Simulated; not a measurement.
# C6HF5O: harmonic frequencies at the relaxed geometry

Aim: harmonic frequencies at the relaxed geometry, for C6HF5O, run from a script. SMILES: Oc1c(F)c(F)c(F)c(F)c1F.

All numbers are computed with an electronic-structure code through its Python package. Level of theory: Hartree-Fock/def2-SVP.

## Step 1: The system

Bond lengths: O1–C2 1.367 Å, C2–C3 1.392 Å, C3–F4 1.341 Å, C3–C5 1.390 Å, C5–F6 1.340 Å, C5–C7 1.389 Å, C7–F8 1.340 Å, C7–C9 1.390 Å, C9–F10 1.340 Å, C2–C11 1.393 Å, C9–C11 1.391 Å, C11–F12 1.341 Å, O1–H13 0.976 Å. Angles (14 of 19 angles, heavy atoms first): O1–C2–C3 120.5°, O1–C2–C11 119.9°, C3–C2–C11 119.6°, C2–C3–F4 119.2°, C2–C3–C5 120.4°, F4–C3–C5 120.4°, C3–C5–F6 120.0°, C3–C5–C7 119.8°, F6–C5–C7 120.2°, C5–C7–F8 119.9°, C5–C7–C9 120.1°, F8–C7–C9 120.0°, C7–C9–F10 119.9°, C7–C9–C11 120.1°.

The script reads c6hf5o.xyz:

```xyz
13

O    -2.45020    0.60550    0.01820
C    -1.11490    0.31170    0.00720
C    -0.68210   -1.01100    0.03940
F    -1.59110   -1.99610    0.08130
C     0.67580   -1.30640    0.02810
F     1.08420   -2.58230    0.05930
C     1.60700   -0.27630   -0.01540
F     2.91720   -0.55900   -0.02630
C     1.18120    1.04670   -0.04770
F     2.08220    2.03820   -0.08970
C    -0.17840    1.34160   -0.03640
F    -0.58080    2.62000   -0.06770
H    -2.95020   -0.23250    0.04980
```

## Step 2: The code

Contents of freq_c6hf5o.py:

```python
'''Harmonic frequencies of C6HF5O at its relaxed geometry.'''

import dft
from ase import Atoms
from ase.thermochemistry import IdealGasThermo
import numpy as np

geometry = dft.Crystal.molecule_from_extxyz('c6hf5o.xyz')

calc = geometry.calculation().basis(gaussian='def2-SVP').functional('hf').accuracy('medium')
symbols = [site.symbol for site in geometry.cartesian_sites]
start = np.array([site.position_ang for site in geometry.cartesian_sites], dtype=float)
def progress(event):
    if event['event'] == 'relax_step':
        row = event['data']
        print(f'step {row["step"]:3d}  E = {row["lagrangian_ev"]:.6f} eV  largest force component {row["allowed_force_max_ev_ang"]:.4f} eV/A')


r = calc.relax(force_tolerance=0.003).session().plan().execute(on_event=progress).report
end = np.array(r['positions_ang'])

print('final positions (A) and the move of each atom')
for symbol, xyz, old in zip(symbols, end, start):
    print(f'{symbol:2s} {xyz[0]:10.5f} {xyz[1]:10.5f} {xyz[2]:10.5f}   {np.linalg.norm(xyz - old):7.4f}')

# same settings at the minimum
minimum = dft.Crystal.molecule()
for symbol, place in zip(symbols, end):
    minimum = minimum.atom(symbol, place.tolist())
vibrating = (
    minimum.calculation()
    .basis(gaussian='def2-SVP')
    .functional('hf')
    .accuracy('medium')
    .phonons(temperatures=(298.15, 498.15, 100))
)
vib = vibrating.run(threads=1).report['vibrations']
sums = vib['harmonic_sums']
modes = [m['omega_inv_cm'] for m in sums['modes_at_gamma'] if m['rigid_motion'] == 'no']
for number, w in enumerate(modes, start=1):
    print(f'mode {number:2d} {w:9.1f} 1/cm {w / 8065.544 * 1000:8.2f} meV')
print('imaginary modes:', sum(w < 0 for w in modes), ' zero-point energy:', round(sums['zero_point_energy_ev'], 4), 'eV')
# rigid rotor and ideal gas, symmetry number taken as one
gas = IdealGasThermo(vib_energies=[w / 8065.544 for w in modes if w > 0], geometry='linear' if len(modes) == 3 * len(symbols) - 5 else 'nonlinear',
                     atoms=Atoms(symbols, positions=end), symmetrynumber=1, spin=0.0)
print(f'H(298 K) - E = {gas.get_enthalpy(298.15, verbose=False):.4f} eV')
print(f'S(298 K, 1 bar) = {96485.33 * gas.get_entropy(298.15, 1e5, verbose=False):.1f} J/(mol K) with symmetry number 1')
```

## Step 3: Running it

Command:

```bash
$ python freq_c6hf5o.py
```

What it wrote:

```text
step   1  E = -21745.433798 eV  largest force component 1.6817 eV/A
step   2  E = -21745.619768 eV  largest force component 0.7359 eV/A
step   3  E = -21745.640331 eV  largest force component 0.0753 eV/A
step   4  E = -21745.640894 eV  largest force component 0.0505 eV/A
step   5  E = -21745.641087 eV  largest force component 0.0314 eV/A
step   6  E = -21745.641098 eV  largest force component 0.0169 eV/A
step   7  E = -21745.641108 eV  largest force component 0.0018 eV/A
final positions (A) and the move of each atom
O    -2.41937    0.60490    0.01774    0.0308
C    -1.12273    0.30067    0.00765    0.0135
C    -0.66448   -1.00620    0.03898    0.0183
F    -1.55576   -1.97977    0.08031    0.0389
C     0.68441   -1.30325    0.02792    0.0092
F     1.08101   -2.54807    0.05834    0.0344
C     1.60805   -0.27857   -0.01537    0.0025
F     2.89004   -0.54398   -0.02637    0.0310
C     1.16874    1.03362   -0.04711    0.0181
F     2.04060    2.00619   -0.08814    0.0525
C    -0.18170    1.32160   -0.03578    0.0203
F    -0.57617    2.56939   -0.06631    0.0508
H    -2.95272   -0.17642    0.04823    0.0562
mode  1     149.8 1/cm    18.57 meV
mode  2     152.8 1/cm    18.94 meV
mode  3     186.2 1/cm    23.09 meV
mode  4     243.5 1/cm    30.19 meV
mode  5     294.1 1/cm    36.46 meV
mode  6     297.5 1/cm    36.89 meV
mode  7     309.1 1/cm    38.32 meV
mode  8     340.7 1/cm    42.25 meV
mode  9     344.7 1/cm    42.73 meV
mode 10     350.4 1/cm    43.45 meV
mode 11     439.9 1/cm    54.54 meV
mode 12     451.1 1/cm    55.93 meV
mode 13     484.4 1/cm    60.05 meV
mode 14     488.4 1/cm    60.55 meV
mode 15     532.2 1/cm    65.99 meV
mode 16     614.1 1/cm    76.13 meV
mode 17     640.2 1/cm    79.37 meV
mode 18     706.7 1/cm    87.62 meV
mode 19     712.4 1/cm    88.33 meV
mode 20     862.8 1/cm   106.97 meV
mode 21    1088.0 1/cm   134.90 meV
mode 22    1123.8 1/cm   139.34 meV
mode 23    1211.4 1/cm   150.20 meV
mode 24    1280.3 1/cm   158.74 meV
mode 25    1305.7 1/cm   161.88 meV
mode 26    1413.5 1/cm   175.26 meV
mode 27    1484.0 1/cm   183.99 meV
mode 28    1674.6 1/cm   207.62 meV
mode 29    1714.2 1/cm   212.54 meV
mode 30    1732.4 1/cm   214.79 meV
mode 31    1862.8 1/cm   230.96 meV
mode 32    1869.2 1/cm   231.75 meV
mode 33    4160.3 1/cm   515.81 meV
imaginary modes: 0  zero-point energy: 1.8921 eV
H(298 K) - E = 2.1746 eV
S(298 K, 1 bar) = 396.7 J/(mol K) with symmetry number 1
```

It took 17 min on 1 thread of Arm Neoverse V1, shared host; peak memory 0.69 GiB.

## Step 4: What each run gave

The 2 runs, in the order started:

```csv
run,kind of run,energy from run 1 (eV),SCF cycles in all,CPU time (s)
1,relaxation,0.0000,71,110
2,phonons,0.0000,713,880
```

## Step 5: The relaxation of run 1, step by step

Relaxation path:

```csv
step,energy from step 1 (eV),largest force component (eV/Å)
1,0.0000,1.6817
2,-0.1860,0.7359
3,-0.2065,0.0753
4,-0.2071,0.0505
5,-0.2073,0.0314
6,-0.2073,0.0169
7,-0.2073,0.0018
```

Step 1 is the start.

Before: Bond lengths: O1–C2 1.367 Å, C2–C3 1.392 Å, C3–F4 1.341 Å, C3–C5 1.390 Å, C5–F6 1.340 Å, C5–C7 1.389 Å, C7–F8 1.340 Å, C7–C9 1.390 Å, C9–F10 1.340 Å, C2–C11 1.393 Å, C9–C11 1.391 Å, C11–F12 1.341 Å, O1–H13 0.976 Å. Angles (14 of 19 angles, heavy atoms first): O1–C2–C3 120.5°, O1–C2–C11 119.9°, C3–C2–C11 119.6°, C2–C3–F4 119.2°, C2–C3–C5 120.4°, F4–C3–C5 120.4°, C3–C5–F6 120.0°, C3–C5–C7 119.8°, F6–C5–C7 120.2°, C5–C7–F8 119.9°, C5–C7–C9 120.1°, F8–C7–C9 120.0°, C7–C9–F10 119.9°, C7–C9–C11 120.1°.

After: Bond lengths: O1–C2 1.332 Å, C2–C3 1.385 Å, C3–F4 1.321 Å, C3–C5 1.381 Å, C5–F6 1.307 Å, C5–C7 1.380 Å, C7–F8 1.309 Å, C7–C9 1.384 Å, C9–F10 1.307 Å, C2–C11 1.389 Å, C9–C11 1.381 Å, C11–F12 1.309 Å, O1–H13 0.946 Å. Angles (14 of 19 angles, heavy atoms first): O1–C2–C3 122.5°, O1–C2–C11 119.5°, C3–C2–C11 118.0°, C2–C3–F4 118.2°, C2–C3–C5 121.7°, F4–C3–C5 120.1°, C3–C5–F6 120.1°, C3–C5–C7 119.6°, F6–C5–C7 120.3°, C5–C7–F8 120.3°, C5–C7–C9 119.5°, F8–C7–C9 120.2°, C7–C9–F10 119.6°, C7–C9–C11 120.5°.

## Step 6: Harmonic frequencies

Frequencies (cm⁻¹; negative: imaginary): 150, 153, 186, 244, 294, 298, 309, 341, 345, 350, 440, 451, 484, 488, 532, 614, 640, 707, 712, 863, 1088, 1124, 1211, 1280, 1306, 1414, 1484, 1675, 1714, 1732, 1863, 1869, 4160.

## Step 7: Results

```
                             quantity        value
                        runs compared            2
     moves of the relaxation of run 1            6
               energy gained in run 1     0.207 eV
last largest force component of run 1  0.0018 eV/Å
                    highest frequency    4160 cm⁻¹
                      imaginary modes            0
                    zero-point energy     1.892 eV
```

What this shows: In CPU time, run 2 (phonons) cost about 8.3 times as much as run 1 (relaxation). Run 1: After 6 moves the largest shift is 0.056 Å, of atom 13 (H). All frequencies are real, so the geometry is a minimum. The values are harmonic; measured fundamentals also hold anharmonic shifts, mostly downward for stretches. Caveats:
- The frequencies are harmonic and unscaled, in a modest basis.
- The entropy takes a symmetry number of 1; a symmetric molecule's is lower by R ln(sigma).
